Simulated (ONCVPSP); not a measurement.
# An ONCV potential for Cl, from input to tests

Aim: build the potential from the settings below, then test how well it stands in for the atom: other configurations, scattering, ghost states and the plane-wave cutoff that it needs.

Program: ONCVPSP 4.0.1. Reference atom: PBE, scalar-relativistic, spherical and spin-unpolarised. All values are calculated.

### Step 1. Starting point

Typed settings, in words:

```
element                 : chlorine (Cl, Z = 17)
type                    : optimised norm-conserving Vanderbilt (ONCV)
frozen core             : [Ne]
valence charge          : 7
reference configuration : 3s2 3p5
partial waves           : 3s: rc 1.05 bohr, ncon 5, nbas 9, qcut 4.9 1/bohr, 2 projectors, debl 2.8 Ha; 3p: rc 1.40 bohr, ncon 4, nbas 7, qcut 6.8 1/bohr, 2 projectors, debl 2.3 Ha; d scattering state at 0.11 Ha: rc 1.40 bohr, ncon 4, nbas 8, qcut 6.6 1/bohr, 1 projector
local potential         : polynomial inside 0.80 bohr (lpopt 3, dvloc0 -1 Ha)
core correction         : polynomial model core, fcfact 0.2
```

### Step 2. Generation

Contents of Cl.dat:

```
# ATOM AND REFERENCE CONFIGURATION
# atsym  z   nc   nv     iexc    psfile
  Cl 17.00    3    2        4      upf
#
#   n    l    f
    1    0    2.00
    2    0    2.00
    2    1    6.00
    3    0    2.00
    3    1    5.00
#
# PSEUDOPOTENTIAL AND OPTIMIZATION
# lmax
    2
#
#   l,   rc,      ep,       ncon, nbas, qcut
    0    1.05    0.00    5    9    4.90
    1    1.40    0.00    4    7    6.80
    2    1.40    0.11    4    8    6.60
#
# LOCAL POTENTIAL
# lloc, lpopt,  rc(5),   dvloc0
    4    3    0.80   -1.00
#
# VANDERBILT-KLEINMAN-BYLANDER PROJECTORs
# l, nproj, debl
    0    2    2.80
    1    2    2.30
    2    1    3.80
#
# MODEL CORE CHARGE
# icmod, fcfact, rcfact
    1    0.20    0.00
#
# LOG DERIVATIVE ANALYSIS
# epsh1, epsh2, depsh
   -2.00    5.00    0.02
#
# OUTPUT GRID
# rlmax, drl
    6.00    0.01
#
# TEST CONFIGURATIONS
# ncnf
    4
# nvcnf
#   n    l    f
    2
    3    0    2.00
    3    1    4.00
#
    2
    3    0    2.00
    3    1    3.00
#
    2
    3    0    2.00
    3    1    2.00
#
    2
    3    0    2.00
    3    1    1.00
#
```

Started as:

```bash
$ oncvpsp.x < Cl.dat > Cl.out
```

What the program wrote to Cl.out (without the consistency checks and plot data):

```text
ONCVPSP  (Optimized Norm-Conservinng Vanderbilt PSeudopotential)
scalar-relativistic version 4.0.1

#   n    l    f        energy (Ha)
    1    0    2.00    -1.0110868E+02
    2    0    2.00    -9.2864454E+00
    2    1    6.00    -7.0422518E+00
    3    0    2.00    -7.6041725E-01
    3    1    5.00    -3.1586689E-01

Reference configufation results
  iterations    23
  all-electron total energy (Ha)   -4.61433302D+02

Begin loop to  construct optimized pseudo wave functions
and semi-local pseudopoentials for all angular momenta

   Wellstate for l =  0  n =  5
     eigenvalue =   2.0396
     asymptotic potential =   2.5396
     half-point radius =  3.4824

Calculating optimized projector #   1

 for l=   0

    Fraction of norm inside rc  0.194371
    Optimizing pswf for qcut=   4.89 a_B^-1,  ecut=  11.95 Ha
    Residual kinetic energy error=  1.57D-02 Ha

    Energy error per electron        Cutoff
         Ha          eV             Ha
         0.01000     0.27211       36.84
         0.00100     0.02721      182.45
         0.00010     0.00272      212.09
         0.00001     0.00027      235.43

Calculating optimized projector #   2

 for l=   0

    Fraction of norm inside rc  0.056224
    Optimizing pswf for qcut=   4.89 a_B^-1,  ecut=  11.95 Ha
    Residual kinetic energy error=  2.29D-02 Ha

    Energy error per electron        Cutoff
         Ha          eV             Ha
         0.01000     0.27211       14.69
         0.00100     0.02721       46.13
         0.00010     0.00272      246.52
         0.00001     0.00027      281.12

   Wellstate for l =  1  n =  5
     eigenvalue =   1.9841
     asymptotic potential =   2.4841
     half-point radius =  3.8165

Calculating optimized projector #   1

 for l=   1

    Fraction of norm inside rc  0.324407
    Optimizing pswf for qcut=   6.80 a_B^-1,  ecut=  23.12 Ha
    Residual kinetic energy error=  2.58D-05 Ha

    Energy error per electron        Cutoff
         Ha          eV             Ha
         0.01000     0.27211        5.27
         0.00100     0.02721       13.35
         0.00010     0.00272       20.06
         0.00001     0.00027       33.12

Calculating optimized projector #   2

 for l=   1

    Fraction of norm inside rc  0.093577
    Optimizing pswf for qcut=   6.80 a_B^-1,  ecut=  23.12 Ha
    Residual kinetic energy error=  1.30D-04 Ha

    Energy error per electron        Cutoff
         Ha          eV             Ha
         0.01000     0.27211        6.36
         0.00100     0.02721       10.00
         0.00010     0.00272       34.53
         0.00001     0.00027       98.64

   Wellstate for l =  2  n =  3
     eigenvalue =   0.1100
     asymptotic potential =   0.6100
     half-point radius = 14.7062

Calculating optimized projector #   1

 for l=   2

    Fraction of norm inside rc  0.016234
    Optimizing pswf for qcut=   6.59 a_B^-1,  ecut=  21.73 Ha
    Residual kinetic energy error=  1.26D-04 Ha

    Energy error per electron        Cutoff
         Ha          eV             Ha
         0.01000     0.27211        6.78
         0.00100     0.02721       15.19
         0.00010     0.00272       22.93
         0.00001     0.00027      101.36

Construct Vanderbilt / Kleinmman-Bylander projectors

B matrix Hermiticity error, ll=   0
   1   2   -1.5617E-04

  Orthonormal projector coefficients -3.8372E+01  8.5555E+00

B matrix Hermiticity error, ll=   1
   1   2   -1.2173E-04

  Orthonormal projector coefficients  6.0763E+00  7.7083E-01

Model core correction analysis
  based on d2Exc/dn_idn_j

d2excae - all-electron derivatives

   -2.131336D-02   -1.410047D-02
   -1.481229D-02   -9.937859D-03

d2excps - pseudofunction derivatives with no core correction

   -2.330477D-02   -1.547621D-02
   -1.618091D-02   -1.099545D-02

rms 2nd derivative error    1.487448E-03

Polynomial model core charge

d2excps - pseudofunction derivatives with core correction

   -2.150126D-02   -1.452626D-02
   -1.523816D-02   -1.035208D-02

rms 2nd derivative error    3.773402E-04

Pseudoatom total energy  -14.983298

Diagnostic tests using Vanderbilt-Kleinman-Bylander pseudopotentials
  1 or more projectors used as specified by nproj input data

   l    rcore       rmatch      e in        delta e   norm test  slope test

   0   1.0538560   1.0858534  -0.7604173   0.0000017   1.0000701   1.0000504
run_diag: lschvkbbe ERROR   2   1   0  60  2.03958276E+00  1.78562448E+00
   0   1.0538560   1.0858534   2.0395828  -0.2539583   0.0087098   0.0104574

   1   1.4043791   1.4470191  -0.3158669  -0.0000009   1.0000373   1.0002459
   1   1.4043791   1.4470191   1.9841331   0.0000033   1.0002126   1.0002126

   2   1.4043791   1.4470191   0.1100000   0.0000112   1.0000024   1.0000024

 Testing for bound ghosts
   n   l    E NL Schr. Eq   E Basis Diag.   E Cutoff

       0                       -8.733010    311.49  WARNING - GHOST(-)
   1   0       -0.760416       -0.715761    311.49

   2   1       -0.315868       -0.297186    111.92

 Testing for highly-localized positive-energy ghosts
       l    <radius>/rc     E Basis Diag.   E Cutoff

Test configuration 0

   n   l     f        eae           eps        diff
   1   0  2.0000 -101.10868280
   2   0  2.0000   -9.28644538
   2   1  6.0000   -7.04225176
   3   0  2.0000   -0.76041725   -0.76041555    1.70D-06
   3   1  5.0000   -0.31586689   -0.31586781   -9.15D-07

    Total energies and differences
      AE_ref= -4.61433302D+02  AE_tst= -4.61433302D+02  dif=  0.00D+00
      PS_ref= -1.49832977D+01  PS_tst= -1.49832977D+01  dif= -1.60D-14
      PSP excitation error=  1.60D-14

Test configuration 1

   n   l     f        eae           eps        diff
   1   0  2.0000 -101.58997250
   2   0  2.0000   -9.75782389
   2   1  6.0000   -7.51474620
   3   0  2.0000   -1.17943899   -1.17926814    1.71D-04
   3   1  4.0000   -0.71388463   -0.71369875    1.86D-04

    Total energies and differences
      AE_ref= -4.61433302D+02  AE_tst= -4.60923400D+02  dif=  5.10D-01
      PS_ref= -1.49832977D+01  PS_tst= -1.44734163D+01  dif=  5.10D-01
      PSP excitation error=  2.15D-05

Test configuration 2

   n   l     f        eae           eps        diff
   1   0  2.0000 -102.16287788
   2   0  2.0000  -10.31132582
   2   1  6.0000   -8.07035097
   3   0  2.0000   -1.65066312   -1.64991283    7.50D-04
   3   1  3.0000   -1.16439521   -1.16353106    8.64D-04

    Total energies and differences
      AE_ref= -4.61433302D+02  AE_tst= -4.59988241D+02  dif=  1.45D+00
      PS_ref= -1.49832977D+01  PS_tst= -1.35386555D+01  dif=  1.44D+00
      PSP excitation error=  4.19D-04

Test configuration 3

   n   l     f        eae           eps        diff
   1   0  2.0000 -102.81896836
   2   0  2.0000  -10.93703232
   2   1  6.0000   -8.69929363
   3   0  2.0000   -2.16371979   -2.16165825    2.06D-03
   3   1  2.0000   -1.65791535   -1.65551319    2.40D-03

    Total energies and differences
      AE_ref= -4.61433302D+02  AE_tst= -4.58580469D+02  dif=  2.85D+00
      PS_ref= -1.49832977D+01  PS_tst= -1.21323292D+01  dif=  2.85D+00
      PSP excitation error=  1.86D-03

Test configuration 4

   n   l     f        eae           eps        diff
   1   0  2.0000 -103.55345251
   2   0  2.0000  -11.62888412
   2   1  6.0000   -9.39564964
   3   0  2.0000   -2.71129017   -2.70681055    4.48D-03
   3   1  1.0000   -2.18760453   -2.18239654    5.21D-03

    Total energies and differences
      AE_ref= -4.61433302D+02  AE_tst= -4.56660580D+02  dif=  4.77D+00
      PS_ref= -1.49832977D+01  PS_tst= -1.02159934D+01  dif=  4.77D+00
      PSP excitation error=  5.42D-03
```

Run time: 2.9 s. Hardware: 1 thread of Intel Xeon Platinum 8488C, shared host.

Partial waves on a coarse radial grid (AE all-electron, PS pseudo):

```csv
r (bohr),3p AE,3p PS,3s AE,3s PS
0.070,-0.1211,0.0046,0.1978,0.0262
0.140,-0.2746,0.0182,-0.0841,0.0619
0.210,-0.3524,0.0407,-0.3274,0.1037
0.280,-0.3494,0.0720,-0.4307,0.1426
0.350,-0.2870,0.1115,-0.4103,0.1809
0.420,-0.1876,0.1584,-0.3060,0.2299
0.490,-0.0695,0.2115,-0.1554,0.2930
0.560,0.0542,0.2696,0.0133,0.3576
0.630,0.1749,0.3310,0.1814,0.4122
0.700,0.2872,0.3942,0.3375,0.4627
0.770,0.3883,0.4572,0.4751,0.5249
0.840,0.4768,0.5183,0.5917,0.6042
0.910,0.5527,0.5756,0.6871,0.6885
0.980,0.6161,0.6274,0.7617,0.7617
1.050,0.6675,0.6722,0.8171,0.8170
1.120,0.7075,0.7091,0.8548,0.8548
1.190,0.7372,0.7377,0.8772,0.8772
1.260,0.7578,0.7579,0.8865,0.8864
1.330,0.7704,0.7704,0.8847,0.8847
1.400,0.7759,0.7759,0.8739,0.8738
1.470,0.7756,0.7755,0.8558,0.8557
1.540,0.7702,0.7702,0.8320,0.8319
1.610,0.7607,0.7607,0.8039,0.8038
1.680,0.7478,0.7477,0.7726,0.7726
1.750,0.7320,0.7320,0.7392,0.7392
1.820,0.7142,0.7141,0.7044,0.7044
```

Densities times 4π (e/bohr³); a dash where the program caps the true core:

```csv
r (bohr),pseudo valence,true core,model core
0.070,0.3009,–,24.5
0.210,0.6756,–,23.87
0.350,1.041,–,21.08
0.490,1.647,–,15.81
0.630,2.237,16.54,9.514
0.770,2.692,4.972,4.33
0.910,3.145,1.47,1.464
1.050,3.26,0.4348,0.4348
1.190,3.008,0.1289,0.1289
1.330,2.562,0.0383,0.0383
1.470,2.07,0.01147,0.01147
1.610,1.615,0.003444,0.003444
1.750,1.232,0.001042,0.001042
```

### Step 3. Transferability, from the output's test configurations

Energies count from the reference configuration 3s2 3p5; the error is all-electron less pseudo.

| valence configuration | charge | ΔE all-electron (eV) | error AE − PS (meV) |
| --- | --- | --- | --- |
| 3s2 3p4 | +1 | 13.875 | +0.6 |
| 3s2 3p3 | +2 | 39.322 | +11 |
| 3s2 3p2 | +3 | 77.629 | +51 |
| 3s2 3p1 | +4 | 129.872 | +147 |

### Step 4. Does it scatter like the atom?

Taken from the files of the generation run. The phase is arctan(r·R′/R) of the radial function R, unwrapped, with energies in Ha. A pole is an energy at which the radial function vanishes at the test radius. The pseudo phase is shifted by a multiple of π to meet the all-electron one at the reference energy. Levels narrower than the energy grid can be missing from the poles. The last column is the largest difference on the grid between −0.5 and +0.5 Ha.

| channel | radius (bohr) | reference (Ha) | poles AE | poles PS | window around the reference with phases within 0.05 rad (Ha) | largest difference near zero (rad) |
| --- | --- | --- | --- | --- | --- | --- |
| s | 1.07 | -0.76 | none | none | the whole range | 0.000 |
| p | 1.42 | -0.32 | 2.80 | 2.80 | the whole range | 0.000 |
| d | 1.42 | 0.11 | 2.98 | 3.15 | below 4.1 | 0.001 |

Phases (rad) along the scan:

```csv
E (Ha),d AE,d PS,s AE,s PS
-1.98,1.056,1.057,0.453,0.454
-1.62,0.985,0.986,0.281,0.281
-1.26,0.884,0.886,0.080,0.080
-0.90,0.737,0.739,-0.137,-0.137
-0.54,0.508,0.510,-0.351,-0.351
-0.18,0.158,0.158,-0.547,-0.547
0.18,-0.295,-0.295,-0.713,-0.713
0.54,-0.710,-0.708,-0.850,-0.851
0.90,-0.998,-0.995,-0.962,-0.962
1.26,-1.185,-1.180,-1.051,-1.051
1.62,-1.312,-1.304,-1.125,-1.125
1.98,-1.403,-1.393,-1.186,-1.186
2.34,-1.473,-1.460,-1.236,-1.236
2.70,-1.531,-1.514,-1.279,-1.279
3.06,-1.582,-1.560,-1.316,-1.316
3.42,-1.631,-1.602,-1.348,-1.348
3.78,-1.679,-1.641,-1.377,-1.377
4.14,-1.732,-1.680,-1.401,-1.401
4.50,-1.795,-1.720,-1.424,-1.424
4.86,-1.874,-1.766,-1.444,-1.444
```

### Step 5. Convergence and ghost test

Read off the output, the cutoffs (Ha) at which the residual kinetic energy of the hardest occupied pseudo-wave falls to 1 and 0.1 mHa per electron: 182 Ha and 212 Ha.

The program's own ghost test: GHOST(-) flagged for s at -237.6 eV; no localised positive-energy state flagged.

Cutoff (Ha) at which the first wave of each channel reaches a given error (Ha per electron):

```csv
error,s,p,d
1.0e-02,36.8,5.3,6.8
3.2e-03,148.8,6.8,11.1
1.0e-03,182.5,13.3,15.2
3.2e-04,199.8,17.3,18.8
1.0e-04,212.1,20.1,22.9
3.2e-05,223.5,22.9,45.4
1.0e-05,235.4,33.1,101.4
```

### Step 6. Outcome

| quantity | value |
| --- | --- |
| cutoffs for 1 and 0.1 mHa per electron, occupied waves | 182 Ha and 212 Ha |
| bound ghosts | s at -237.64 eV |
| GHOST(+) flags | none at low energy |
| largest test error (AE − PS) | +147 meV, for 3s2 3p1 |
| largest phase difference near zero energy, channels read | 0.001 rad |
| rms error of d²Exc/dn², without and with the model core | 1.49 and 0.38 mHa |

What this shows: It has a bound ghost (s), a state that the atom doesn't have, and that rules the file out. Close by lies the frozen 2s level (-252.7 eV). The worst unpolarised test, 3s2 3p1, is off by 147 meV on 129.9 eV; by total energies transferability rates as fair for so large an energy. That test lies far up in energy; among those under 40 eV, nearer to bonding, the largest error is 11 meV. The potential is very hard: the looser tolerance needs 182 Ha. At the looser tolerance the 3s wave is the slowest; 3p needs 13 Ha. Near zero energy the phases of the channels with partial waves agree within 0.001 rad. These are tests on the free atom; a crystal test is still owed.
